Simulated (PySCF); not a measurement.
# C6H5F: the cost of one run

Programs: PySCF 2.14.0, with density-fitted response routines of our own. Each step states its level of theory. These are calculated values for one molecule in the gas phase, unless marked as measured. Atoms are numbered from 0 throughout.

**1. Starting geometry**

12 atoms, charge 0, multiplicity 1; geometry from: PBE0-D3(BJ)/def2-SVP.

Bonds of the start (Å): C0–C1 1.45, C1–C2 1.22, C2–C3 1.39, C3–C4 1.30, C4–F5 1.30, C4–C6 1.46, C6–C3 1.56, C0–H7 1.10, C0–H8 1.10, C0–H9 1.10, C6–H10 1.10, C6–H11 1.10.

**2. Core-electron binding energies: SCAN, X2C**

The job: settings as JSON, then the geometry in Å.

```
{"job": {"kind": "xps"}, "charge": 0, "multiplicity": 1}
C      2.751088     0.660234    -0.548385
C      1.359992     0.407536    -0.225193
C      0.191872     0.201975     0.046391
C     -1.141988    -0.063279     0.342983
C     -2.351498     0.212079     0.724570
F     -3.205186     1.106670     1.139279
C     -2.209635    -1.198004     0.377204
H      3.206044     1.354961     0.175282
H      3.336592    -0.272263    -0.537061
H      2.849668     1.107927    -1.550286
H     -2.604579    -1.580847    -0.578296
H     -2.142607    -1.964159     1.167114
```

Level: delta-SCF UKS SCAN, pcX-2 on the ionised atom, pcseg-1 elsewhere, spin-free X2C.

Launch:

```console
$ OMP_NUM_THREADS=1 python probes_run.py task.json out
```

The driver reads the jobs from task.json and runs them one after another.

Q: Estimate the wall time and peak memory of this first job on 1 thread of Arm Neoverse V1, shared host.

About 54 s, with a peak of 0.53 GiB.
